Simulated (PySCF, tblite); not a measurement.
# C₄H₁₀BNO₂: geometry, infrared bands and NMR shifts

What infrared bands and NMR shifts should C₄H₁₀BNO₂ (`COB(O)NC1CC1`) show?

The runs use tblite 0.8.0 and PySCF 2.14.0, with density-fitted response routines of our own; the level of theory stands in each step. All values are computed, except where a source is named. Atoms count from 0, in the outputs and in this text.

### 1 Starting geometry

18 atoms, charge 0, multiplicity 1; geometry from: force field or distance geometry start.

Bonds of the start (Å): C0–O1 1.38, O1–B2 1.47, B2–O3 1.48, B2–N4 1.53, N4–C5 1.44, C5–C6 1.52, C6–C7 1.52, C7–C5 1.48, C0–H8 1.11, C0–H9 1.11, C0–H10 1.10, O3–H11 1.00, N4–H12 1.02, C5–H13 1.13, C6–H14 1.12, C6–H15 1.10, C7–H16 1.11, C7–H17 1.12.

### 2 Geometry optimisation with GFN2-xTB

Job settings and geometry (Å):

```
{"job": {"kind": "relax", "xc": "GFN2-xTB", "basis": "xTB"}, "charge": 0, "multiplicity": 1}
C      2.620600     0.748700    -0.266200
O      2.328300    -0.197500     0.700100
B      1.097600    -0.873500     0.267300
O      1.257600    -1.611800    -1.010000
N     -0.160700    -0.039800     0.510200
C     -1.313900    -0.518000    -0.205600
C     -2.546600     0.330600     0.044600
C     -1.910100     0.231900    -1.335500
H      1.695300     1.287200    -0.557400
H      2.914900     0.202300    -1.190200
H      3.385900     1.473300     0.042300
H      1.997900    -2.252000    -0.830000
H     -0.019500     0.974600     0.526600
H     -1.479500    -1.632900    -0.234700
H     -2.383400     1.266200     0.629500
H     -3.485400    -0.222400     0.178600
H     -1.429200     1.139600    -1.744400
H     -2.578600    -0.300500    -2.066600
```

Command:

```console
$ OMP_NUM_THREADS=1 python probes_run.py task.json out
```

The driver reads the jobs from task.json and runs them one after another.

What it wrote:

```text
step      E/eV     max force
  0    -706.17740    3.836
  1    -706.83467    2.504
  2    -707.26052    1.851
  3    -707.38126    1.249
  4    -707.48109    0.811
  5    -707.54928    0.827
  6    -707.64095    0.863
  7    -707.70605    0.928
  8    -707.76389    0.678
  9    -707.80325    0.524
 10    -707.83622    0.444
 11    -707.85907    0.412
 12    -707.87824    0.503
 13    -707.89574    0.472
 14    -707.91514    0.407
 15    -707.93335    0.260
 16    -707.94387    0.237
 17    -707.95228    0.219
 18    -707.95936    0.191
 19    -707.96485    0.168
 20    -707.96975    0.177
 21    -707.97480    0.165
 22    -707.97975    0.175
 23    -707.98413    0.210
 24    -707.98798    0.162
 25    -707.99184    0.160
 26    -707.99618    0.176
 27    -708.00090    0.195
 28    -708.00596    0.224
 29    -708.01208    0.184
 30    -708.02111    0.261
 31    -708.03586    0.367
 32    -708.05797    0.445
 33    -708.08408    0.571
 34    -708.09837    0.645
 35    -708.11429    0.913
 36    -708.13816    0.827
 37    -708.15880    0.377
 38    -708.17644    0.340
 39    -708.21222    0.321
 40    -708.22239    0.319
 41    -708.23240    0.267
 42    -708.23896    0.189
 43    -708.24408    0.215
 44    -708.25111    0.128
 45    -708.25335    0.109
 46    -708.25585    0.118
 47    -708.25808    0.107
 48    -708.26026    0.100
 49    -708.26174    0.097
 50    -708.26316    0.088
 51    -708.26477    0.088
 52    -708.26662    0.112
 53    -708.26856    0.117
 54    -708.27056    0.122
 55    -708.27273    0.121
 56    -708.27513    0.106
 57    -708.27764    0.142
 58    -708.28023    0.185
 59    -708.28323    0.202
 60    -708.28664    0.166
 61    -708.28998    0.124
 62    -708.29285    0.112
 63    -708.29576    0.143
 64    -708.29888    0.174
 65    -708.30176    0.147
 66    -708.30382    0.113
 67    -708.30511    0.096
 68    -708.30637    0.077
 69    -708.30773    0.076
 70    -708.30954    0.083
 71    -708.31037    0.087
 72    -708.31146    0.079
 73    -708.31298    0.075
 74    -708.31395    0.072
 75    -708.31469    0.067
 76    -708.31504    0.044
 77    -708.31523    0.026
 78    -708.31536    0.027
 79    -708.31543    0.027
 80    -708.31549    0.023
 81    -708.31557    0.023
 82    -708.31570    0.026
 83    -708.31585    0.030
 84    -708.31599    0.035
 85    -708.31614    0.032
 86    -708.31636    0.033
 87    -708.31673    0.048
 88    -708.31727    0.051
 89    -708.31784    0.046
 90    -708.31825    0.048
 91    -708.31853    0.050
 92    -708.31887    0.047
 93    -708.31934    0.053
 94    -708.31988    0.066
 95    -708.32043    0.065
 96    -708.32098    0.067
 97    -708.32167    0.079
 98    -708.32220    0.132
 99    -708.32341    0.072
100    -708.32454    0.064
101    -708.32538    0.074
102    -708.32597    0.079
103    -708.32748    0.080
104    -708.32899    0.118
105    -708.32855    0.224
106    -708.33135    0.098
107    -708.33231    0.092
108    -708.33473    0.096
109    -708.33556    0.097
110    -708.33740    0.072
111    -708.33850    0.076
112    -708.33981    0.089
113    -708.34090    0.103
114    -708.34113    0.150
115    -708.34265    0.110
116    -708.34358    0.078
117    -708.34448    0.057
118    -708.34524    0.052
119    -708.34581    0.057
120    -708.34678    0.074
121    -708.34817    0.077
122    -708.34919    0.147
123    -708.35070    0.120
124    -708.35141    0.080
125    -708.35224    0.062
126    -708.35267    0.054
127    -708.35356    0.076
128    -708.35460    0.088
129    -708.35571    0.084
130    -708.35682    0.082
131    -708.35771    0.061
132    -708.35817    0.044
133    -708.35828    0.032
134    -708.35825    0.046
135    -708.35838    0.017
136    -708.35840    0.016
137    -708.35848    0.014
138    -708.35854    0.014
139    -708.35859    0.016
140    -708.35863    0.016
141    -708.35866    0.015
142    -708.35868    0.014
143    -708.35870    0.009
```

Along the way: (not every step is listed)

| step | energy from step 0 (eV) | largest force (eV/Å) |
| --- | --- | --- |
| 0 | 0.0000 | 3.8357 |
| 1 | -0.6573 | 2.5036 |
| 2 | -1.0831 | 1.8507 |
| 3 | -1.2039 | 1.2486 |
| 4 | -1.3037 | 0.8112 |
| 5 | -1.3719 | 0.8265 |
| 6 | -1.4635 | 0.8628 |
| 7 | -1.5286 | 0.9276 |
| 8 | -1.5865 | 0.6778 |
| 21 | -1.7974 | 0.1649 |
| 34 | -1.9210 | 0.6453 |
| 47 | -2.0807 | 0.1069 |
| 60 | -2.1092 | 0.1662 |
| 73 | -2.1356 | 0.0753 |
| 86 | -2.1390 | 0.0334 |
| 99 | -2.1460 | 0.0722 |
| 112 | -2.1624 | 0.0891 |
| 125 | -2.1748 | 0.0623 |
| 138 | -2.1811 | 0.0139 |
| 139 | -2.1812 | 0.0156 |
| 140 | -2.1812 | 0.0161 |
| 141 | -2.1813 | 0.0148 |
| 142 | -2.1813 | 0.0136 |
| 143 | -2.1813 | 0.0093 |

Close pairs (by a distance rule), those that changed most:

| bond | before (Å) | after (Å) | change (Å) |
| --- | --- | --- | --- |
| B2–N4 | 1.529 | 1.409 | -0.120 |
| B2–O3 | 1.484 | 1.366 | -0.118 |
| O1–B2 | 1.469 | 1.378 | -0.092 |
| C5–H13 | 1.128 | 1.081 | -0.047 |
| C7–H17 | 1.125 | 1.079 | -0.046 |
| O3–H11 | 0.995 | 0.957 | -0.039 |
| C6–H14 | 1.115 | 1.080 | -0.036 |
| C7–H16 | 1.106 | 1.080 | -0.026 |

The final coordinates are the input of the step that follows.

### 3 Harmonic vibrations with GFN2-xTB

Job settings and geometry (Å):

```
{"job": {"kind": "ir", "xc": "GFN2-xTB", "basis": "xTB"}, "charge": 0, "multiplicity": 1}
C      2.765927     0.955377    -0.102660
O      2.426530    -0.403308    -0.028764
B      1.136544    -0.868951    -0.159542
O      0.957609    -2.220516    -0.080440
N      0.021158    -0.034986    -0.370112
C     -1.324915    -0.481787    -0.519424
C     -2.454911     0.293719     0.090770
C     -2.276365     0.266517    -1.403701
H      2.292292     1.528101     0.701511
H      2.472212     1.387123    -1.064822
H      3.849532     1.023886     0.001739
H      1.784655    -2.679625     0.061446
H      0.119219     0.966337    -0.414522
H     -1.373238    -1.561126    -0.501539
H     -2.220053     1.211495     0.608841
H     -3.281173    -0.249640     0.521519
H     -1.922390     1.166945    -1.883542
H     -2.981392    -0.293245    -1.997935
```

What it wrote:

```text
mode    cm-1     km/mol
  1      49.6      0.10
  2      82.9      1.04
  3     113.0      1.05
  4     135.3      0.82
  5     165.9      0.12
  6     213.1      3.40
  7     329.4      1.04
  8     400.0      0.03
  9     443.0      7.89
 10     472.9      3.34
 11     475.3     15.01
 12     502.4     46.53
 13     564.5    315.64
 14     768.8     21.56
 15     804.0     14.28
 16     845.6      0.38
 17     888.8     38.57
 18     955.6     21.10
 19     969.5     90.11
 20    1015.3      2.83
 21    1056.8      0.98
 22    1069.2      2.46
 23    1091.8     13.16
 24    1093.7      1.10
 25    1129.2      1.97
 26    1147.9     11.14
 27    1152.2      0.14
 28    1176.4    103.16
 29    1221.3    403.99
 30    1237.8     16.19
 31    1289.6    150.80
 32    1353.1    188.11
 33    1410.2      0.17
 34    1434.8      0.02
 35    1452.1    409.56
 36    1481.3      3.29
 37    1486.9     62.33
 38    1494.0    138.45
 39    2916.6     56.17
 40    2931.7     41.07
 41    2988.2     29.20
 42    3078.6      1.00
 43    3084.4     24.61
 44    3088.1     20.33
 45    3095.2     17.14
 46    3112.7     68.80
 47    3480.4      3.70
 48    3648.3     23.76
```

Which atoms move in the most intense modes:

| cm⁻¹ | km/mol | atoms |
| --- | --- | --- |
| 564 | 315.6 | B2 44 %, H11 31 %, O3 10 % |
| 970 | 90.1 | H11 57 % |
| 1176 | 103.2 | O1 22 %, N4 12 %, H13 10 %, C0 10 % |
| 1221 | 404.0 | B2 30 %, C5 18 %, N4 13 % |
| 1290 | 150.8 | H12 40 %, B2 22 %, C5 13 % |
| 1353 | 188.1 | B2 37 %, C5 18 % |
| 1452 | 409.6 | N4 24 %, B2 18 % |
| 1494 | 138.4 | C5 17 %, H9 12 %, H8 11 % |

### 4 Shielding tensors: PBE0/pcSseg-1

Settings changed since step 3:

```diff
@@ -1,2 +1,2 @@
-{"job": {"kind": "ir", "xc": "GFN2-xTB", "basis": "xTB"}, "charge": 0, "multiplicity": 1}
+{"job": {"kind": "nmr", "xc": "PBE0", "basis": "pcSseg-1"}, "charge": 0, "multiplicity": 1}
 C      2.765927     0.955377    -0.102660
```

With the program's defaults for keys left out, this is: GIAO PBE0/pcSseg-1 NMR shielding, non-relativistic, gas phase.

What it wrote:

```text
coarse grid: 14864 points
cycle   1  E = -387.9026772693  dE =  1.239e+00  |g| = 8.600e-01  |ddm| = 3.617e+00
cycle   2  E = -387.8047644574  dE =  9.791e-02  |g| = 1.152e+00  |ddm| = 1.305e+00
cycle   3  E = -388.0413973913  dE = -2.366e-01  |g| = 9.219e-02  |ddm| = 7.704e-01
cycle   4  E = -388.0427281147  dE = -1.331e-03  |g| = 4.280e-02  |ddm| = 8.245e-02
cycle   5  E = -388.0430881053  dE = -3.600e-04  |g| = 1.017e-02  |ddm| = 3.346e-02
cycle   6  E = -388.0431076256  dE = -1.952e-05  |g| = 3.030e-03  |ddm| = 8.873e-03
cycle   7  E = -388.0431094527  dE = -1.827e-06  |g| = 7.348e-04  |ddm| = 2.374e-03
final grid: 143168 points
cycle   8  E = -388.1065138472  dE = -5.271e-05  |g| = 1.144e-02  |ddm| = 3.481e-02
cycle   9  E = -388.1064917105  dE =  2.214e-05  |g| = 1.576e-02  |ddm| = 1.745e-02
cycle  10  E = -388.1065410495  dE = -4.934e-05  |g| = 1.387e-03  |ddm| = 1.019e-02
cycle  11  E = -388.1065414568  dE = -4.073e-07  |g| = 2.383e-04  |ddm| = 1.122e-03
cycle  12  E = -388.1065414667  dE = -9.941e-09  |g| = 1.089e-04  |ddm| = 2.608e-04
cycle  13  E = -388.1065414690  dE = -2.261e-09  |g| = 2.682e-05  |ddm| = 8.569e-05
cycle  14  E = -388.1065414691  dE = -1.220e-10  |g| = 7.800e-06  |ddm| = 2.017e-05
converged SCF energy = -388.1065414691

GIAO shielding tensors (ppm)
atom      isotropic    diamagn.    paramagn.     s11        s22        s33       span
  0 C      134.402     245.590    -111.188    108.693    110.340    184.173     75.480
  1 O      277.858     394.143    -116.284    173.391    327.082    333.102    159.712
  2 B       80.781     197.844    -117.062     67.112     84.628     90.604     23.492
  3 O      256.447     387.806    -131.358    198.788    280.429    290.125     91.338
  4 N      191.797     324.430    -132.634    179.529    183.186    212.676     33.147
  5 C      158.835     238.182     -79.347    118.426    147.539    210.540     92.114
  6 C      178.022     253.175     -75.153    145.583    173.666    214.817     69.233
  7 C      178.224     256.017     -77.793    146.205    173.830    214.637     68.432
  8 H       28.251      31.205      -2.954     24.483     26.344     33.927      9.444
  9 H       28.257      30.468      -2.211     24.449     26.495     33.827      9.378
 10 H       27.845      27.649       0.196     23.348     25.920     34.268     10.920
 11 H       28.897      31.390      -2.494     21.936     24.955     39.799     17.863
 12 H       30.886      37.345      -6.459     22.264     33.085     37.309     15.045
 13 H       28.663      30.104      -1.441     21.013     29.590     35.387     14.375
 14 H       31.690      31.801      -0.110     26.452     29.429     39.190     12.737
 15 H       31.111      30.296       0.815     25.289     26.860     41.184     15.895
 16 H       31.687      31.837      -0.151     26.446     29.436     39.178     12.733
 17 H       31.087      30.263       0.824     25.241     26.847     41.174     15.933
```

Wall time 73 s (1 thread of Intel Xeon at 2.50GHz, shared host); peak memory 0.83 GiB.

Shifts follow as δ = σ(reference) − σ, with reference shieldings (ppm) from runs at the same level and on the same kind of geometry: 1H TMS 31.72, 13C TMS 186.9, 15N NH3 267.7, 17O H2O 336.1, 11B BF3·OEt2 100.1. The references are single molecules in the gas phase, so shifts against H2O, NH3, PH3, H3PO4 or CFCl3 are not on the usual liquid scales and can be off by tens of ppm. Atoms listed in one row are averaged.

| atoms | environment | σ (ppm) | δ (ppm) | δ scaled to CDCl3 |
| --- | --- | --- | --- | --- |
| C0 | methyl carbon bonded to O | 134.4 | 52.5 | 49.3 |
| C5 | three-membered-ring carbon | 158.8 | 28.1 | 25.5 |
| C6, C7 | three-membered-ring carbon | 178.1 | 8.8 | 6.7 |
| H8, H9, H10 | hydrogen on a methyl carbon bonded to O | 28.12 | 3.60 | 3.50 |
| H13 | hydrogen on a three-membered-ring carbon | 28.66 | 3.05 | 2.98 |
| H11 | hydrogen on an oxygen bonded to B | 28.90 | 2.82 | – |
| H12 | hydrogen on a nitrogen bonded to C, B | 30.89 | 0.83 | – |
| H15, H17 | hydrogen on a three-membered-ring carbon | 31.10 | 0.62 | 0.69 |
| H14, H16 | hydrogen on a three-membered-ring carbon | 31.69 | 0.03 | 0.13 |
| O3 | oxygen bonded to B, H | 256.4 | 79.6 | – |
| O1 | oxygen bonded to C, B | 277.9 | 58.2 | – |
| B2 | boron bonded to N, 2 O | 80.8 | 19.3 | – |
| N4 | nitrogen bonded to C, B, H | 191.8 | 75.9 | – |

The scaled column applies a straight-line fit of computed shieldings to shifts measured in CDCl3 (root-mean-square error 0.16 ppm for H, 1.9 ppm for C).

Charges from the same density, by scheme (e):

| atoms | Mulliken | IAO | Hirshfeld | ESP fit |
| --- | --- | --- | --- | --- |
| C0 | -0.03 | -0.20 | -0.03 | -0.02 |
| O1 | -0.53 | -0.44 | -0.20 | -0.50 |
| B2 | 0.59 | 0.51 | 0.24 | 0.81 |
| O3 | -0.43 | -0.58 | -0.27 | -0.72 |
| N4 | -0.50 | -0.44 | -0.20 | -0.76 |
| C5 | -0.05 | -0.01 | 0.01 | 0.11 |
| C6, C7 | -0.20 | -0.31 | -0.10 | -0.33 |

Mayer bond orders: C0–O1 0.91, O1–B2 1.09, B2–O3 1.17, B2–N4 1.15, N4–C5 0.97, C5–C6 0.95, C6–C7 0.95, C7–C5 0.95.

Ring of atoms C5, C6, C7: NICS(0) -40.8, NICS(1) -8.1, NICS(1)zz -20.6 ppm (means of both faces).

The two faces differ (NICS(1)zz -17.9 and -23.2 ppm).

In rings of three or four atoms NICS is ruled by the nearby σ bonds, so it says little on aromaticity.

### 5 Results

```
                                                               quantity                                   value
                              strongest single infrared mode (GFN2-xTB)                   1452 cm⁻¹, 410 km/mol
                                           zero-point energy (GFN2-xTB)                           92.1 kcal/mol
13C shifts against TMS (PBE0/pcSseg-1, means over atoms taken as alike)                     52.5, 28.1, 8.8 ppm
 1H shifts against TMS (PBE0/pcSseg-1, means over atoms taken as alike)  3.60, 3.05, 2.82, 0.83, 0.62, 0.03 ppm
                                 17O shifts against H2O (PBE0/pcSseg-1)                          79.6, 58.2 ppm
                            11B shifts against BF3·OEt2 (PBE0/pcSseg-1)                                19.3 ppm
                                 15N shifts against NH3 (PBE0/pcSseg-1)                                75.9 ppm
```

Relaxing lowered the energy by 2.181 eV in 143 steps; the close pair that moved most is B2–N4, from 1.529 to 1.409 Å. All 48 modes are real, so the xTB geometry is a minimum. The strongest single mode, at 1452 cm⁻¹, is spread over many atoms; the largest shares are those of N4, B2. GFN2-xTB is a fitted tight-binding method: band positions and strengths are rough. Its intensities can rank the bands wrongly. The most deshielded carbon is C0 (methyl carbon bonded to O), at 52.5 ppm: deshielded by the electronegative neighbour. H8, H9, H10 (mean) (hydrogen on a methyl carbon bonded to O) lies farthest downfield among hydrogen, at 3.60 ppm; its carbon carries O, which withdraws density. At PBE0/pcSseg-1: The largest span, 160 ppm, is at O1, where the paramagnetic term is -116 ppm.
